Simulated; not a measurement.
# W: strong compression, part 2 of 3

How does W (bcc type) answer strong compression? Methods of the runs shown: PAW. Its runs: cell relaxed at zero pressure (PAW); volume scaled by 1 (PAW); volume scaled by 0.9 (PAW); volume scaled by 0.8 (PAW); volume scaled by 0.7 (PAW); volume scaled by 0.6 (PAW); volume scaled by 0.5 (PAW); volume scaled by 0.4 (PAW and PAW (core large)).

DFT LDA; a cell built from a prototype (bcc type), not taken from measurement. The steps go on from the part before.

**4. Volume scaled by 0.9, PAW**

input.yaml reads:

```yaml
crystal:
  lattice:
    - [-1.5133235099, 1.5133235099, 1.5133235099]
    - [1.5133235099, -1.5133235099, 1.5133235099]
    - [1.5133235099, 1.5133235099, -1.5133235099]
  atoms:
    - { symbol: W, position: [0.0, 0.0, 0.0] }
kpoints:
  mp_grid: { grid: [19, 19, 19] }
scf:
  occupations: { method: fermi_dirac, width: 0.08 }
hamiltonian:
  xc: lda
  pseudopotentials: { kind: paw }
output:
  forces: true
  stress: true
  eigenvalues: true
  populations: true
```

The run is started by

```sh
$ dft run input.yaml --threads 1 --pin off --max-ram 2048MiB --backend cpu --events-out ev --progress --plain --runs-dir out
```

The log of the run (excerpt; [...] marks lines left out):

```text
[...]
Pseudopotentials: kind: paw
Pseudopotential: W, paw, valence charge 14, recommended cutoff 420 eV (normal)
Functional definition: SPW92
[...]
Crystal: 1 atoms, lattice volume = 13.863 Å³
Basis set: ecut = 420 eV, 249 PW (Γ)
Bands: 11, of which v1, the nominal top of the filled ones, is band 7 counted from 1 (6 counted from 0)
Symmetry: 48 space group operations
[...]
       43.970976      -0.000000       0.000000
       -0.000000      43.970976       0.000000
       -0.000000      -0.000000      43.970976
  P = ⅓ Tr σ = 43.9710 GPa (439.710 kbar)
--- Band table (eV; the first three rows and the last of 220) ---
  k-point 0: bands = ["-48.0923", "-11.4099", "-11.4099", "-11.4099", "15.5916", "24.3616", "24.3616", "24.3616", "28.3805", "28.3805", "40.7871"]
[...]
--- Löwdin populations: 1 site ---
  site symbol       q [e]
     0      W     13.8942
  spilling = 0.007556 (of n_electrons = 14.000000)
```

Wall time 2.7 s (1 thread of Arm Neoverse V1, shared host); peak memory 0.29 GiB.

This run gives: pressure 43.97 GPa; no gap.

**5. Volume scaled by 0.8, PAW**

Changes to input.yaml since step 4:

```diff
@@ -2,5 +2,5 @@
   lattice:
-    - [-1.5133235099, 1.5133235099, 1.5133235099]
-    - [1.5133235099, -1.5133235099, 1.5133235099]
-    - [1.5133235099, 1.5133235099, -1.5133235099]
+    - [-1.4550601212, 1.4550601212, 1.4550601212]
+    - [1.4550601212, -1.4550601212, 1.4550601212]
+    - [1.4550601212, 1.4550601212, -1.4550601212]
   atoms:
```

The run is started by

```sh
$ dft run input.yaml --threads 1 --pin off --max-ram 2048MiB --backend cpu --events-out ev --progress --plain --runs-dir out
```

The log of the run (excerpt; [...] marks lines left out):

```text
[...]
[... 3 set-up lines as earlier in the session ...]
[...]
Crystal: 1 atoms, lattice volume = 12.323 Å³
Basis set: ecut = 420 eV, 225 PW (Γ)
Bands: 11, of which v1, the nominal top of the filled ones, is band 7 counted from 1 (6 counted from 0)
[... 1 set-up line as earlier in the session ...]
[...]
      118.065071      -0.000000       0.000000
       -0.000000     118.065071      -0.000000
       -0.000000       0.000000     118.065071
  P = ⅓ Tr σ = 118.0651 GPa (1180.651 kbar)
--- Band table (eV; the first three rows and the last of 220) ---
  k-point 0: bands = ["-44.5464", "-7.5019", "-7.5019", "-7.5019", "18.5967", "27.6149", "27.6149", "27.6149", "32.1840", "32.1840", "44.5505"]
[...]
--- Löwdin populations: 1 site ---
  site symbol       q [e]
     0      W     13.9149
  spilling = 0.006078 (of n_electrons = 14.000000)
```

It took 2.6 s on 1 thread of Arm Neoverse V1, shared host; peak memory 0.27 GiB.

This run gives: pressure 118.07 GPa; no gap.

**6. Volume scaled by 0.7, PAW**

Changes to input.yaml since step 5:

```diff
@@ -2,5 +2,5 @@
   lattice:
-    - [-1.4550601212, 1.4550601212, 1.4550601212]
-    - [1.4550601212, -1.4550601212, 1.4550601212]
-    - [1.4550601212, 1.4550601212, -1.4550601212]
+    - [-1.3917149393, 1.3917149393, 1.3917149393]
+    - [1.3917149393, -1.3917149393, 1.3917149393]
+    - [1.3917149393, 1.3917149393, -1.3917149393]
   atoms:
```

The run is started by

```sh
$ dft run input.yaml --threads 1 --pin off --max-ram 2048MiB --backend cpu --events-out ev --progress --plain --runs-dir out
```

The log of the run (excerpt; [...] marks lines left out):

```text
[...]
[... 3 set-up lines as earlier in the session ...]
[...]
Crystal: 1 atoms, lattice volume = 10.782 Å³
Basis set: ecut = 420 eV, 201 PW (Γ)
Bands: 11, of which v1, the nominal top of the filled ones, is band 7 counted from 1 (6 counted from 0)
[... 1 set-up line as earlier in the session ...]
[...]
      245.734424      -0.000000       0.000000
        0.000000     245.734424      -0.000000
       -0.000000      -0.000000     245.734424
  P = ⅓ Tr σ = 245.7344 GPa (2457.344 kbar)
--- Band table (eV; the first three rows and the last of 220) ---
  k-point 0: bands = ["-40.2602", "-2.5879", "-2.5879", "-2.5879", "22.6138", "31.6776", "31.6776", "31.6776", "36.9143", "36.9143", "49.2262"]
[...]
--- Löwdin populations: 1 site ---
  site symbol       q [e]
     0      W     13.9329
  spilling = 0.004793 (of n_electrons = 14.000000)
```

It took 2.3 s on 1 thread of Arm Neoverse V1, shared host; peak memory 0.28 GiB.

Read from it: pressure 245.73 GPa; no gap.

**7. Volume scaled by 0.6, PAW**

input.yaml reads:

```yaml
crystal:
  lattice:
    - [-1.322009855, 1.322009855, 1.322009855]
    - [1.322009855, -1.322009855, 1.322009855]
    - [1.322009855, 1.322009855, -1.322009855]
  atoms:
    - { symbol: W, position: [0.0, 0.0, 0.0] }
kpoints:
  mp_grid: { grid: [19, 19, 19] }
scf:
  occupations: { method: fermi_dirac, width: 0.08 }
hamiltonian:
  xc: lda
  pseudopotentials: { kind: paw }
output:
  forces: true
  stress: true
  eigenvalues: true
  populations: true
  write_density: true
  write_potential: true
  elf: true
  volumetric_format: npy
```

The run is started by

```sh
$ dft run input.yaml --threads 1 --pin off --max-ram 2048MiB --backend cpu --events-out ev --progress --plain --runs-dir out
```

The log of the run:

```text
[... 6 set-up lines as earlier in the session ...]
Crystal: 1 atoms, lattice volume = 9.242 Å³
Basis set: ecut = 420 eV, 177 PW (Γ)
Bands: 11, of which v1, the nominal top of the filled ones, is band 7 counted from 1 (6 counted from 0)
[... 1 set-up line as earlier in the session ...]
Space group: Im-3m (ITA 229), of the structure as read, at distance tolerance 2.1e-5 Å
k-points: 220 of 6859
[... 7 set-up lines as earlier in the session ...]
SCF iter   1: F=—  HF=-10123.868779 eV  |F-HF|=—  |Δ(HF+E_count)|=         —  Δρ=2.35e-2  dr2=1.42e-2  ethr=1.77e-3  ⟨swp⟩=5.1  Hψ=12965  notcnv=0
preconditioner: auto → none  [metal: Δε(μ)=0.030 eV  Ē_g=15.048 eV  σ=0.080 eV  W_gap=0.09  n_scr=0 (ndim 8)  ℏωp=29.9 eV  f_vac=0.000  D(μ)=0.54/eV (n_scr^D=0)]
SCF iter   2: F=—  HF=-10123.869820 eV  |F-HF|=—  |Δ(HF+E_count)|=   1.04e-3  Δρ=1.16e-2  dr2=3.08e-3  ethr=1.02e-4  ⟨swp⟩=1.0  Hψ=4186  notcnv=0
SCF iter   3: F=—  HF=-10123.870478 eV  |F-HF|=—  |Δ(HF+E_count)|=   6.57e-4  Δρ=3.65e-4  dr2=3.61e-6  ethr=2.20e-5  ⟨swp⟩=1.0  Hψ=2405  notcnv=0
SCF iter   4: F=—  HF=-10123.870476 eV  |F-HF|=—  |Δ(HF+E_count)|=   1.51e-6  Δρ=7.66e-5  dr2=1.38e-7  ethr=2.58e-8  ⟨swp⟩=2.7  Hψ=4069  notcnv=0
iter 5 did not close the SCF: its close was put off for the readings that it lacked (scf_convergence_deferred on its scf_iter line)
SCF iter   5: F=-10123.870476 eV  HF=-10123.870476 eV  |F-HF|=1.19e-8  |Δ(HF+E_count)|=   1.44e-8  Δρ=1.44e-5  dr2=1.43e-8  ethr=9.84e-10  ⟨swp⟩=2.0  Hψ=3960  notcnv=0
SCF iter   6: F=-10123.870476 eV  HF=-10123.870476 eV  |F-HF|=2.75e-10  |Δ(HF+E_count)|=   7.43e-9  Δρ=2.24e-6  dr2=3.37e-10  ethr=1.02e-10  ⟨swp⟩=5.8  Hψ=13733  notcnv=0
SCF 1 converged in 6 iterations: F = -10123.870476 eV  dr2 = 3.37e-10
SCF converged after 6 iterations
Free energy (F): -10123.870476 eV
Harris-Foulkes:  -10123.870476 eV  (|F-HF|=2.75e-10)
Internal energy: -10123.859516 eV  (E = F + TS)
E sigma→0 (E₀):  -10123.864996 eV
Entropy (-TS):   -0.010960 eV (-10.960 meV/atom)
Fermi energy:    40.195641 eV
--- Per-component energies (eV) ---
  E_band       = 144.693713
  E_kinetic    = 491.875482
  E_local      = -220.223398  (includes V_loc(G=0)·N_el)
  E_nonlocal   = 14.399800
  E_hartree    = 124.476690
  E_xc         = -277.170613
  E_vxc        = -254.309440  (∫ρ·V_xc dr)
  E_paw        = -8315.170191  (= ΣΔE_a)
  E_vpaw       = -136.002452  (= ΣTr[D̂ρ^β])
  E_aug_tail   = -0.000059  (compensation charges beyond the density's cutoff)
  E_ewald      = -1942.330379
  E_core_change = 0.283153  (= ΣΔE_core)
  E_smearing   = -0.010960  (= −TS)
  E_closure    = -0.000000  (closes the sum)
  Σ components = -10123.870476   (vs F -10123.870476, Δ=0.00e0)
--- Forces (eV/Å), atoms counted from 1 ---
  atom   1  W      0.00000000    -0.00000000    -0.00000000
  max |Σ_I F_I| component: 1.97e-31 eV/Å
--- Stress (GPa, compression-positive) ---
      474.023922       0.000000      -0.000000
        0.000000     474.023922      -0.000000
       -0.000000      -0.000000     474.023922
  P = ⅓ Tr σ = 474.0239 GPa (4740.239 kbar)
--- Band table (eV; the first three rows and the last of 220) ---
  k-point 0: bands = ["-35.0209", "3.7888", "3.7888", "3.7888", "28.2456", "36.9111", "36.9111", "36.9111", "42.9724", "42.9724", "55.2297"]
  k-point 1: bands = ["-34.9911", "3.5757", "3.7300", "3.7849", "28.5380", "36.7316", "36.8860", "37.1841", "42.6129", "42.9566", "55.4928"]
  k-point 2: bands = ["-34.9043", "2.9821", "3.5629", "3.7734", "29.3245", "36.2427", "36.7820", "37.9900", "41.9267", "42.9336", "56.2237"]
  k-point 219: bands = ["-33.0584", "-0.2974", "-0.2571", "-0.2571", "27.8817", "27.9754", "49.1992", "49.1992", "49.6987", "54.2884", "55.3535"]
--- Löwdin populations: 1 site ---
  site symbol       q [e]
     0      W     13.9440
  spilling = 0.004003 (of n_electrons = 14.000000)
```

It took 2.4 s on 1 thread of Arm Neoverse V1, shared host; peak memory 0.28 GiB.

Read from it: pressure 474.02 GPa; no gap.

The fields are shown in the conventional cell of this run's space group, carried over from its grid by interpolation.

Density in a lattice plane of the grid's cell (edges 2.64 and 2.64 Å, at 0.000 of the third edge), which holds W.

Values in e/Å³, 12 rows by 12 columns:
```
4.75 5.20 4.73 2.84 1.26 0.67 0.57 0.67 1.26 2.84 4.73 5.20
5.00 4.73 3.62 2.05 1.00 0.65 0.58 0.65 1.00 2.05 3.63 4.73
3.17 2.84 2.05 1.23 0.77 0.62 0.59 0.62 0.77 1.23 2.05 2.84
1.38 1.26 1.00 0.77 0.65 0.60 0.58 0.60 0.65 0.77 1.00 1.26
0.69 0.67 0.65 0.62 0.60 0.58 0.57 0.58 0.60 0.62 0.65 0.67
0.57 0.57 0.58 0.59 0.58 0.57 0.57 0.57 0.58 0.59 0.58 0.57
0.69 0.67 0.65 0.62 0.60 0.58 0.57 0.58 0.60 0.62 0.65 0.67
1.38 1.26 1.00 0.77 0.65 0.60 0.58 0.60 0.65 0.77 1.00 1.26
3.17 2.84 2.05 1.23 0.77 0.62 0.59 0.62 0.77 1.23 2.05 2.84
5.00 4.73 3.63 2.05 1.00 0.65 0.58 0.65 1.00 2.05 3.62 4.73
4.75 5.20 4.73 2.84 1.26 0.67 0.57 0.67 1.26 2.84 4.73 5.20
3.65 4.75 5.00 3.17 1.38 0.69 0.57 0.69 1.38 3.17 5.00 4.75
```
Columns run along the first of these edges and rows up along the second, over one cell in 12 and 12 even steps from the bottom left corner. Atoms in the plane (fractional): W at (0.00, 0.00).

ELF in the same plane.

Ten even steps from ' ' (0.00) to '@' (0.67):
```
..::==##@@@@%%**==----==++==----==**%%@@@@##==::
==++**%%@@@@%%**==--====++====--==**%%@@@@%%**++
%%%%@@@@@@@@##++======++**++======++##@@@@@@@@%%
@@@@@@@@%%##**++====++******++======**##@@@@@@@@
%%%%%%####**++====++++******++++====++**####%%%%
******++++======++++**********++++======++++****
--============++++++************++++============
------====++++++**++++++++++++++****++++====----
======++++********++++++++++++++********++++====
==++++++**********++++++==++++++**********++++++
======++++********++++++++++++++********++++====
------====++++****++++++++++++++**++++++====----
--============++++************++++++============
******++++======++++**********++++======++++****
%%%%%%####**++====++++******++++====++**####%%%%
@@@@@@@@@@##**======++******++====++**##%%@@@@@@
%%%%@@@@@@@@##++======++**++======++##@@@@@@@@%%
==++**%%@@@@%%**==--====++====--==**%%@@@@%%**++
..::==##@@@@%%**==----==++==----==**%%@@@@##==::
  ..::**%%@@%%**==----======----==**%%@@%%**::..
```
Columns run along the first of these edges and rows up along the second, over one cell in 24 and 20 even steps from the bottom left corner. Atoms in the plane (fractional): W at (0.00, 0.00).

Both are smooth fields of the valence electrons: close to the nuclei they are not physical.

The highest ELF values outside the cores: 0.45 between the atoms, 1.4 Å from W.

**8. Volume scaled by 0.5, PAW**

input.yaml reads:

```yaml
crystal:
  lattice:
    - [-1.2440589041, 1.2440589041, 1.2440589041]
    - [1.2440589041, -1.2440589041, 1.2440589041]
    - [1.2440589041, 1.2440589041, -1.2440589041]
  atoms:
    - { symbol: W, position: [0.0, 0.0, 0.0] }
kpoints:
  mp_grid: { grid: [19, 19, 19] }
  band_path:
    path:
      - [0.0, 0.0, 0.0]
      - [0.5, -0.5, 0.5]
      - [0.0, 0.0, 0.5]
      - [0.0, 0.0, 0.0]
      - [0.25, 0.25, 0.25]
      - [0.5, -0.5, 0.5]
      - [0.25, 0.25, 0.25]
      - [0.0, 0.0, 0.5]
    npoints: 8
scf:
  occupations: { method: fermi_dirac, width: 0.08 }
hamiltonian:
  xc: lda
  pseudopotentials: { kind: paw }
output:
  forces: true
  stress: true
  eigenvalues: true
  populations: true
  dos: { projected: true, de: 0.2, e_range: [-14, 8] }
```

The run is started by

```sh
$ dft run input.yaml --threads 1 --pin off --max-ram 2048MiB --backend cpu --events-out ev --progress --plain --runs-dir out
```

The log of the run (excerpt; [...] marks lines left out):

```text
[...]
[... 3 set-up lines as earlier in the session ...]
[...]
Crystal: 1 atoms, lattice volume = 7.702 Å³
Basis set: ecut = 420 eV, 141 PW (Γ)
Bands: 11, of which v1, the nominal top of the filled ones, is band 7 counted from 1 (6 counted from 0)
[... 1 set-up line as earlier in the session ...]
[...]
      920.048277      -0.000000       0.000000
        0.000000     920.048277      -0.000000
       -0.000000       0.000000     920.048277
  P = ⅓ Tr σ = 920.0483 GPa (9200.483 kbar)
--- Band table (eV; the first three rows and the last of 220) ---
  k-point 0: bands = ["-28.5184", "12.4568", "12.4568", "12.4568", "36.6482", "43.9538", "43.9538", "43.9538", "51.0519", "51.0519", "63.2764"]
[...]
--- Löwdin populations: 1 site ---
  site symbol       q [e]
     0      W     13.9418
  spilling = 0.004161 (of n_electrons = 14.000000)
```

Wall time 2.2 s (1 thread of Arm Neoverse V1, shared host); peak memory 0.27 GiB.

Read from it: pressure 920.05 GPa; no gap.

(Part 2 of 3 ends here.)
